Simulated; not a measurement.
# Perovskite KMgF3, cell of 5 atoms

Wanted: energy, pressure and frontier levels of the defect-free cell (PBEsol, HSE06 and r²SCAN).

All numbers are computed with an electronic-structure code (PAW, plane waves).

**1. The starting cell**

5 atoms (1 K, 1 Mg, 3 F); a = 3.991 Å, b = 3.991 Å, c = 3.991 Å, α = 90.00°, β = 90.00°, γ = 90.00°.

The runs, in order: (2) PBEsol single point at a 6×6×6 mesh, on 7 threads of Arm Neoverse-V2; (3) HSE06 single point at a 6×6×6 mesh, on 7 threads of Arm Neoverse-V2; (4) r²SCAN single point at a 6×6×6 mesh, on 7 threads of Arm Neoverse-V2.

Structure file:

```cif
data_structure
_symmetry_space_group_name_H-M 'P 1'
_symmetry_Int_Tables_number 1
_cell_length_a 3.9913
_cell_length_b 3.9913
_cell_length_c 3.9913
_cell_angle_alpha 90.000
_cell_angle_beta 90.000
_cell_angle_gamma 90.000
_cell_volume 63.58
loop_
_atom_site_label
_atom_site_type_symbol
_atom_site_fract_x
_atom_site_fract_y
_atom_site_fract_z
_atom_site_occupancy
K1 K 0.00000 0.00000 0.00000 1
Mg1 Mg 0.50000 0.50000 0.50000 1
F1 F 0.50000 0.50000 0.00000 1
F2 F 0.00000 0.50000 0.50000 1
F3 F 0.50000 0.00000 0.50000 1
```

**2. PBEsol on the given atoms**

Input file in.yaml:

```yaml
crystal:
  lattice:
    - [3.991272, 0.000000, 0.000000]
    - [0.000000, 3.991272, 0.000000]
    - [0.000000, 0.000000, 3.991272]
  atoms:
    - { symbol: K, position: [0.000000, 0.000000, 0.000000] }
    - { symbol: Mg, position: [0.500000, 0.500000, 0.500000] }
    - { symbol: F, position: [0.500000, 0.500000, 0.000000] }
    - { symbol: F, position: [0.000000, 0.500000, 0.500000] }
    - { symbol: F, position: [0.500000, 0.000000, 0.500000] }
kpoints:
  mp_grid: { grid: [6, 6, 6] }
  band_path: { path: [VBM, CBM], npoints: 2 }
hamiltonian:
  xc: pbesol
scf:
  occupations: { method: fermi_dirac, width: 0.01 }
output:
  forces: true
  eigenvalues: true
  stress: true
  populations: true
```

Run with:

```
$ dft run in.yaml --threads 7 --pin off --max-ram 13300MiB --runs-dir r --events-out ev --progress --plain
```

The log of the run:

```text
Pseudopotentials: kind: paw
Functional definition: PBEsol
  exchange = pbesol_x
  correlation = pbesol_c
Crystal: 5 atoms, lattice volume = 63.582 Å³
Basis set: ecut = 420 eV, 1237 PW (Γ), exchange–correlation on 54×54×54 points (8 copies of the dense FFT grid, shifted against one another)
Bands: 25, of which v1, the nominal top of the filled ones, is band 20 counted from 1 (19 counted from 0)
Symmetry: 48 space group operations
Space group: Pm-3m (ITA 221), of the structure as read, at distance tolerance 4.0e-5 Å
k-points: 20 of 216
Non-local potential: K, projectors of the file, l = 0: 3, l = 1: 2, l = 2: 2
Non-local potential: Mg, projectors of the file, l = 0: 3, l = 1: 2, l = 2: 1
Non-local potential: F, projectors of the file, l = 0: 2, l = 1: 2, l = 2: 1
PAW form: soft (Blöchl's): semilocal exchange-correlation on the pseudo side does not see the compensation charge
PAW frozen core: K, regenerated for the run's functional, and the local potential with it (the file was generated under x = pbe(κ = 0.804, μ = 0.2195149727645171), c = pbe(β = 0.06672455060314922))
PAW frozen core: Mg, regenerated for the run's functional, and the local potential with it (the file was generated under x = pbe(κ = 0.804, μ = 0.2195149727645171), c = pbe(β = 0.06672455060314922))
PAW frozen core: F, regenerated for the run's functional, and the local potential with it (the file was generated under x = pbe(κ = 0.804, μ = 0.2195149727645171), c = pbe(β = 0.06672455060314922))
PAW one-centre angular grid: K, 110 points (default); XC on 64 Gauss nodes
PAW one-centre angular grid: Mg, 110 points (default); XC on 64 Gauss nodes
PAW one-centre angular grid: F, 110 points (default); XC on 64 Gauss nodes
Initial density: superposition of atomic densities (neutral atoms: chi_scale 0, normalization atom), corrected by the library's trained network
Initial wavefunctions: pseudopotential atomic-orbital guess
Functional: x = pbesol(κ = 0.804, μ = 0.12345679012345678), c = pbesol(β = 0.046)
SCF iter   1: F=—  HF=-5837.516762 eV  |F-HF|=—  |Δ(HF+E_count)|=         —  Δρ=1.37e-2  dr2=7.36e-2  ethr=1.77e-3  ⟨swp⟩=6.2  Hψ=2454  notcnv=0
preconditioner: auto → Resta (q_TF=auto, 2.525 Å⁻¹)  ε∞=2.9  [insulator: Δε(μ)=6.951 eV  Ē_g=18.944 eV  σ=0.010 eV  W_gap=1.00  n_scr=18 (ndim 8)  ℏωp=26.3 eV  f_vac=0.041  D(μ)=0.00/eV (n_scr^D=0)  ε∞_Penn≈2.9]
SCF iter   2: F=—  HF=-5837.493277 eV  |F-HF|=—  |Δ(HF+E_count)|=   2.35e-2  Δρ=2.35e-3  dr2=1.30e-3  ethr=1.84e-4  ⟨swp⟩=2.0  Hψ=1048  notcnv=0  defer=20
SCF iter   3: F=—  HF=-5837.493025 eV  |F-HF|=—  |Δ(HF+E_count)|=   2.51e-4  Δρ=8.99e-4  dr2=3.29e-4  ethr=3.25e-6  ⟨swp⟩=2.1  Hψ=857  notcnv=0  defer=20
SCF iter   4: F=—  HF=-5837.493062 eV  |F-HF|=—  |Δ(HF+E_count)|=   3.63e-5  Δρ=2.40e-4  dr2=2.35e-5  ethr=8.23e-7  ⟨swp⟩=2.0  Hψ=827  notcnv=0  defer=20
SCF iter   5: F=—  HF=-5837.492912 eV  |F-HF|=—  |Δ(HF+E_count)|=   1.50e-4  Δρ=3.73e-5  dr2=7.27e-7  ethr=5.87e-8  ⟨swp⟩=2.0  Hψ=857  notcnv=0  defer=20
SCF iter   6: F=-5837.492913 eV  HF=-5837.492913 eV  |F-HF|=5.62e-9  |Δ(HF+E_count)|=   9.53e-7  Δρ=7.20e-6  dr2=2.81e-8  ethr=2.50e-10  ⟨swp⟩=8.2  Hψ=2398  notcnv=0
SCF 1 converged in 6 iterations: F = -5837.492913 eV  dr2 = 2.81e-8
NSCF: frozen V_eff on 20 k-points
NSCF: frozen V_eff on 20 k-points
NSCF: frozen V_eff on 20 k-points
NSCF: frozen V_eff on 17 k-points
NSCF: frozen V_eff on 6 k-points
NSCF: frozen V_eff on 6 k-points
NSCF: frozen V_eff on 6 k-points
NSCF: frozen V_eff on 3 k-points
NSCF: frozen V_eff on 3 k-points
NSCF: frozen V_eff on 3 k-points
SCF converged after 6 iterations
Free energy (F): -5837.492913 eV
Harris-Foulkes:  -5837.492913 eV  (|F-HF|=5.62e-9)
Internal energy: -5837.492913 eV  (E = F + TS)
E sigma→0 (E₀):  -5837.492913 eV
Fermi energy:    6.275463 eV
--- Per-component energies (eV) ---
  E_band       = -502.318741
  E_kinetic    = 953.611881
  E_local      = -3733.706422  (includes V_loc(G=0)·N_el)
  E_nonlocal   = 330.536280
  E_hartree    = 1354.765221
  E_xc         = -400.896439
  E_vxc        = -508.901570  (∫ρ·V_xc dr)
  E_paw        = -1624.129185  (= ΣΔE_a)
  E_vpaw       = -253.400393  (= ΣTr[D̂ρ^β])
  E_aug_tail   = 0.006078  (compensation charges beyond the density's cutoff)
  E_ewald      = -2717.974402
  E_core_change = 0.294075  (= ΣΔE_core)
  E_smearing   = -0.000000  (= −TS)
  E_closure    = -0.000000  (closes the sum)
  Σ components = -5837.492913   (vs F -5837.492913, Δ=0.00e0)
--- Forces (eV/Å), atoms counted from 1 ---
  atom   1  K     -0.00000000     0.00000000    -0.00000000
  atom   2  Mg     0.00000000    -0.00000000    -0.00000000
  atom   3  F      0.00000000    -0.00000000    -0.00000000
  atom   4  F      0.00000000     0.00000000    -0.00000000
  atom   5  F     -0.00000000    -0.00000000     0.00000000
  max |Σ_I F_I| component: 8.36e-29 eV/Å
--- Stress (GPa, compression-positive) ---
        0.007839       0.000000       0.000000
       -0.000000       0.007839       0.000000
        0.000000       0.000000       0.007839
  P = ⅓ Tr σ = 0.0078 GPa (0.078 kbar)
--- Band table (eV; the first three rows and the last of 20) ---
  k-point 0: bands = ["-67.6625", "-34.6191", "-34.6191", "-34.6191", "-22.7676", "-17.2880", "-16.6266", "-16.6266", "-6.3337", "-6.3337", "-6.3337", "0.2835", "0.2835", "0.2835", "2.0772", "2.0772", "2.0772", "2.3837", "2.3837", "2.3837", "9.8231", "12.6565", "12.6565", "14.8165", "14.8165"]
  k-point 1: bands = ["-67.6625", "-34.6209", "-34.6190", "-34.6190", "-22.7603", "-17.2561", "-16.6602", "-16.6245", "-6.3299", "-6.3194", "-6.3194", "0.3027", "0.3141", "0.3141", "2.0117", "2.0198", "2.0198", "2.1208", "2.3303", "2.3303", "10.3082", "12.9028", "12.9424", "14.9451", "14.9582"]
  k-point 2: bands = ["-67.6625", "-34.6245", "-34.6189", "-34.6189", "-22.7456", "-17.1809", "-16.7385", "-16.6201", "-6.3223", "-6.2906", "-6.2906", "0.3812", "0.3812", "0.4022", "1.5747", "1.8868", "1.9003", "1.9003", "2.2258", "2.2258", "11.4899", "13.3846", "13.4243", "15.2448", "15.2452"]
  k-point 19: bands = ["-67.6623", "-34.6259", "-34.6259", "-34.6259", "-22.7036", "-16.7887", "-16.7887", "-16.7887", "-6.5260", "-6.5260", "-6.5260", "-1.2091", "1.0259", "1.0259", "1.0259", "1.5924", "1.5924", "2.7070", "2.7070", "2.7070", "13.0133", "13.0133", "13.0133", "16.4932", "16.6603"]
--- Löwdin populations: 5 sites ---
  site symbol       q [e]
     0      K      8.1853
     1     Mg      8.3368
     2      F      7.7654
     3      F      7.7654
     4      F      7.7654
  spilling = 0.004546 (of n_electrons = 40.000000)
```

Wall time 2 s (7 threads of Arm Neoverse-V2, shared host); peak memory 0.51 GiB.

At a 6×6×6 mesh the filled levels end at 2.707 eV and the empty ones begin at 9.823 eV, a spacing of 7.12 eV.

Between the zone's band edges, which the band path joins, the gap is 7.116 eV.

**3. Single point with HSE06**

in.yaml: that of step 2 with these lines changed.

```diff
@@ -15,3 +15,3 @@
 hamiltonian:
-  xc: pbesol
+  xc: hse06
 scf:
@@ -21,3 +21,2 @@
   eigenvalues: true
-  stress: true
   populations: true
```

Run with:

```
$ dft run in.yaml --threads 7 --pin off --max-ram 13300MiB --runs-dir r --events-out ev --progress --plain
```

Only the run's report was kept, not its log:

```csv
item,value
plane waves,1237
k points,20
bands,25
electrons,40
SCF iterations,12
outer exchange loops,2
free energy (eV),-5895.5607
E at zero smearing (eV),-5895.5607
Fermi energy (eV),5.886
largest force (eV/Å),0.000 on atom 1
```

Run time: 4.8 min. Hardware: 7 threads of Arm Neoverse-V2, shared host; peak memory 2.5 GiB.

Spacing of the frontier levels at a 6×6×6 mesh: 9.54 eV (1.103 to 10.647 eV).

Between the zone's band edges, which the band path joins, the gap is 9.544 eV.

**4. Single point with r²SCAN**

in.yaml: that of step 3 with these lines changed.

```diff
@@ -15,3 +15,3 @@
 hamiltonian:
-  xc: hse06
+  xc: r2scan
 scf:
```

Run with:

```
$ dft run in.yaml --threads 7 --pin off --max-ram 13300MiB --runs-dir r --events-out ev --progress --plain
```

Only the run's report was kept, not its log:

```
                   item            value
            plane waves             1575
               k points               20
                  bands               25
              electrons               40
         SCF iterations                6
       free energy (eV)       -5907.3381
E at zero smearing (eV)       -5907.3381
      Fermi energy (eV)            6.320
   largest force (eV/Å)  0.000 on atom 1
```

Run time: 1.9 s. Hardware: 7 threads of Arm Neoverse-V2, shared host; peak memory 0.62 GiB.

At a 6×6×6 mesh the filled levels end at 2.191 eV and the empty ones begin at 10.428 eV, a spacing of 8.24 eV.

Between the zone's band edges, which the band path joins, the gap is 8.237 eV.

**5. Summary of results**

```
 level                     time  top filled to lowest empty (eV)  gap over the zone (eV)  energy (eV/atom)  pressure (GPa)
PBEsol      2 s (7 CPU threads)                             7.12                    7.12        -1167.4986            0.01
 HSE06  4.8 min (7 CPU threads)                             9.54                    9.54        -1179.1121               -
r²SCAN    1.9 s (7 CPU threads)                             8.24                    8.24        -1181.4676               -
```

At the same k points, PBEsol gives a spacing 2.43 eV smaller and r²SCAN gives a spacing 1.31 eV smaller than the 9.54 eV of HSE06. Exact exchange costs time: HSE06 ran about 140 times as long as PBEsol on the same kind of device.
